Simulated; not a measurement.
# Os (sc type): how the settings move a single-point run

Question: which choices in the input matter for Os (sc type)?

Program: an electronic-structure code. Level of theory: reference: DFT, PBE, all-electron PAW with datasets made for the crystal, scalar-relativistic. These are calculated values, not measurements.

2 further runs of the same task are left out: 2 that didn't finish.

### Step 1. Starting point

The structure is cubic, space group Pm-3m (No. 221). Conventional cell: a = 2.057 Å, b = 2.057 Å, c = 2.057 Å, α = 90.00°, β = 90.00°, γ = 90.00°. Os (site symmetry m-3m) has 6 Os at 2.06 Å as nearest neighbours.

Coordinates:

```
CELL_PARAMETERS angstrom
2.05695 0.00000 0.00000
0.00000 2.05695 0.00000
0.00000 0.00000 2.05695
ATOMIC_POSITIONS crystal
Os 0.00000 0.00000 0.00000
```

### Step 2. The reference run

File input.yaml:

```yaml
crystal:
  lattice:
    - [2.0569521002, 0.0, 0.0]
    - [0.0, 2.0569521002, 0.0]
    - [0.0, 0.0, 2.0569521002]
  atoms:
    - { symbol: Os, position: [0.0, 0.0, 0.0] }
kpoints:
  mp_grid: { grid: [17, 17, 17] }
scf:
  occupations: { method: fermi_dirac, width: 0.08 }
hamiltonian:
  xc: pbe
  pseudopotentials: { kind: all_electron, datasets: crystal }
output:
  forces: true
  stress: true
  eigenvalues: true
```

Run with:

```console
$ dft run input.yaml --threads 1 --pin off --max-ram 2048MiB --backend cpu --events-out ev --progress --plain --runs-dir out
```

The main lines of its log:

```text
[...]
Basis set: ecut = 780 eV, 437 PW (Γ), exchange–correlation on 40×40×40 points (8 copies of the dense FFT grid, shifted against one another)
[...]
k-points: 165 of 4913
[...]
SCF iter   1: F=—  HF=-469413.810727 eV  |F-HF|=—  |Δ(HF+E_count)|=         —  Δρ=6.08e-2  dr2=7.63e-2  ethr=2.55e-4  ⟨swp⟩=3.3  Hψ=16933  notcnv=0
preconditioner: auto → none  [metal: Δε(μ)=0.017 eV  Ē_g=47.485 eV  σ=0.080 eV  W_gap=0.05  n_scr=6 (ndim 8)  ℏωp=66.6 eV  f_vac=0.000  D(μ)=0.40/eV (n_scr^D=0)  sad-step TF]
SCF iter   2: F=—  HF=-469413.816699 eV  |F-HF|=—  |Δ(HF+E_count)|=   5.97e-3  Δρ=3.49e-2  dr2=2.52e-2  ethr=2.54e-4  ⟨swp⟩=2.0  Hψ=5825  notcnv=0  defer=1
[...]
SCF iter   6: F=—  HF=-469413.834599 eV  |F-HF|=—  |Δ(HF+E_count)|=   5.36e-6  Δρ=9.57e-5  dr2=2.43e-7  ethr=1.32e-8  ⟨swp⟩=3.0  Hψ=6269  notcnv=0
SCF iter   7: F=-469413.834599 eV  HF=-469413.834599 eV  |F-HF|=1.16e-9  |Δ(HF+E_count)|=   5.36e-9  Δρ=1.04e-5  dr2=1.20e-9  ethr=8.09e-10  ⟨swp⟩=3.0  Hψ=6613  notcnv=0
[...]
SCF converged after 7 iterations
Free energy (F): -469413.834599 eV
[...]
E sigma→0 (E₀):  -469413.830071 eV
[...]
Fermi energy:    55.704366 eV
[...]
  P = ⅓ Tr σ = 759.7931 GPa (7597.931 kbar)
[...]
```

Run time: 14 s. Hardware: 1 thread of Arm Neoverse V2, shared host; peak memory 0.62 GiB.

### Step 3. Changing settings: mp_grid.grid [6, 6, 6], n_extra_bands 8

Changes to input.yaml since step 2:

```diff
@@ -8,5 +8,6 @@
 kpoints:
-  mp_grid: { grid: [17, 17, 17] }
+  mp_grid: { grid: [6, 6, 6] }
 scf:
   occupations: { method: fermi_dirac, width: 0.08 }
+  n_extra_bands: 8
 hamiltonian:
```

Run with:

```console
$ dft run input.yaml --threads 1 --pin off --max-ram 2048MiB --backend cpu --events-out ev --progress --plain --runs-dir out
```

Standard output, cut to the lines that bear on the results:

```text
[...]
scf.n_extra_bands = 8 over 15 filled bands (N_el = 30.0): the run solves 23 bands
[...]
Pseudopotentials: kind: all_electron
Pseudopotential: Os, paw, valence charge 30, recommended cutoff 780 eV (normal), Koelling and Harmon's equation, gaussian nucleus
Functional definition: PBE
[...]
Crystal: 1 atoms, lattice volume = 8.703 Å³
Basis set: ecut = 780 eV, 437 PW (Γ), exchange–correlation on 40×40×40 points (8 copies of the dense FFT grid, shifted against one another)
Bands: 23, of which v1, the nominal top of the filled ones, is band 15 counted from 1 (14 counted from 0)
Symmetry: 48 space group operations
Space group: Pm-3m (ITA 221), of the structure as read, at distance tolerance 2.1e-5 Å
k-points: 20 of 216
[...]
SCF iter   1: F=—  HF=-469413.643857 eV  |F-HF|=—  |Δ(HF+E_count)|=         —  Δρ=5.16e-2  dr2=5.89e-2  ethr=2.04e-4  ⟨swp⟩=3.8  Hψ=2569  notcnv=0
[...]
SCF iter   7: F=-469413.666970 eV  HF=-469413.666970 eV  |F-HF|=3.49e-10  |Δ(HF+E_count)|=   4.09e-8  Δρ=8.46e-6  dr2=6.07e-10  ethr=7.22e-10  ⟨swp⟩=3.0  Hψ=835  notcnv=0
6 of the run's printed levels, from 82.69 eV on, may lie off, as they stand: their residual norms reach 3.3 eV (residual_norms_ev in the JSON report holds each one's)
[...]
SCF converged after 7 iterations
Free energy (F): -469413.666970 eV
[...]
E sigma→0 (E₀):  -469413.653496 eV
Entropy (-TS):   -0.026949 eV (-26.949 meV/atom)
Past the cutoff: the bands carry plane waves up to 1.75 times it, of which those up to 1.5 times it add -0.000318 eV an atom, each by itself; the spheres take 0.000244 eV an atom off the energy for waves past 1.75 times it
By the cutoff:   a pressure is off by up to 0.009 GPa (1.2 times the spheres' own share and the shells' term, over an atom's volume, and 0.004 GPa: a bound that held against runs at twice the plane waves)
Past the cutoffs: a stress includes 0.0020 GPa for waves and charges beyond them, in addition to the slope of what the spheres take
In the spheres:  the bands' charges fall short by 5.4e-7 e at most (sound up to 1e-3)
Fermi energy:    55.852388 eV
[...]
  The terms above E_closure are by the made datasets' own strengths, without shells solved beside the bands.
--- Forces (eV/Å), atoms counted from 1 ---
  atom   1  Os    -0.00000000     0.00000000     0.00000000
[...]
--- Stress (GPa, compression-positive) ---
      744.241214       0.000000       0.000000
        0.000000     744.241214       0.000000
        0.000000       0.000000     744.241214
  P = ⅓ Tr σ = 744.2412 GPa (7442.412 kbar)
--- Band table (eV; the first three rows and the last of 20) ---
  k-point 0: bands = ["-33.7771", "7.6884", "7.6884", "7.6884", "7.7650", "7.7650", "7.7650", "7.9119", "9.9132", "9.9132", "9.9132", "40.7297", "41.9101", "41.9101", "61.5072", "61.5072", "61.5072", "75.9064", "75.9064", "75.9064"]
[...]
```

It took 2.9 s on 1 thread of Arm Neoverse V2, shared host; peak memory 0.36 GiB.

Changing the k-point mesh and band count moves the energy by +167.6 meV/atom, and the pressure goes from 759.8 to 744.2 GPa. Sampling errors of the energy have no fixed sign. Of the settings changed, the mesh is the one that moves energies this far. Cost: 2.9 s against 14 s. The variant is not converged in its settings.

### Step 4. All runs together

```tsv
run	ending	energy change	pressure (GPa)	gap (eV)	force (eV/Å)	cycles	time
reference	converged	0	759.8	0.00	0.00	7	14 s
1: mp_grid.grid [6, 6, 6], n_extra_bands 8	converged	+167.6 meV/atom	744.2	0.00	0.00	7	2.9 s
```

Residual by cycle in the longest SCF loop of each run; runs are numbered as in the table. The quantity is the density residual dr2, in eV.

```tsv
cycle	reference	run 1
1	0.0763	0.0589
2	0.0252	0.0179
3	0.00244	0.00228
4	2.8e-4	3.3e-4
5	4.0e-6	4.4e-6
6	2.4e-7	2.2e-7
7	1.2e-9	6.1e-10
```

**Reading.** Changing the k-point mesh and band count moves the energy by +167.6 meV/atom, and the pressure goes from 759.8 to 744.2 GPa. Sampling errors of the energy have no fixed sign. Of the settings changed, the mesh is the one that moves energies this far. Cost: 2.9 s against 14 s. The structure is not at rest: the sound run finds 760 GPa, so these are no properties of the relaxed crystal. 
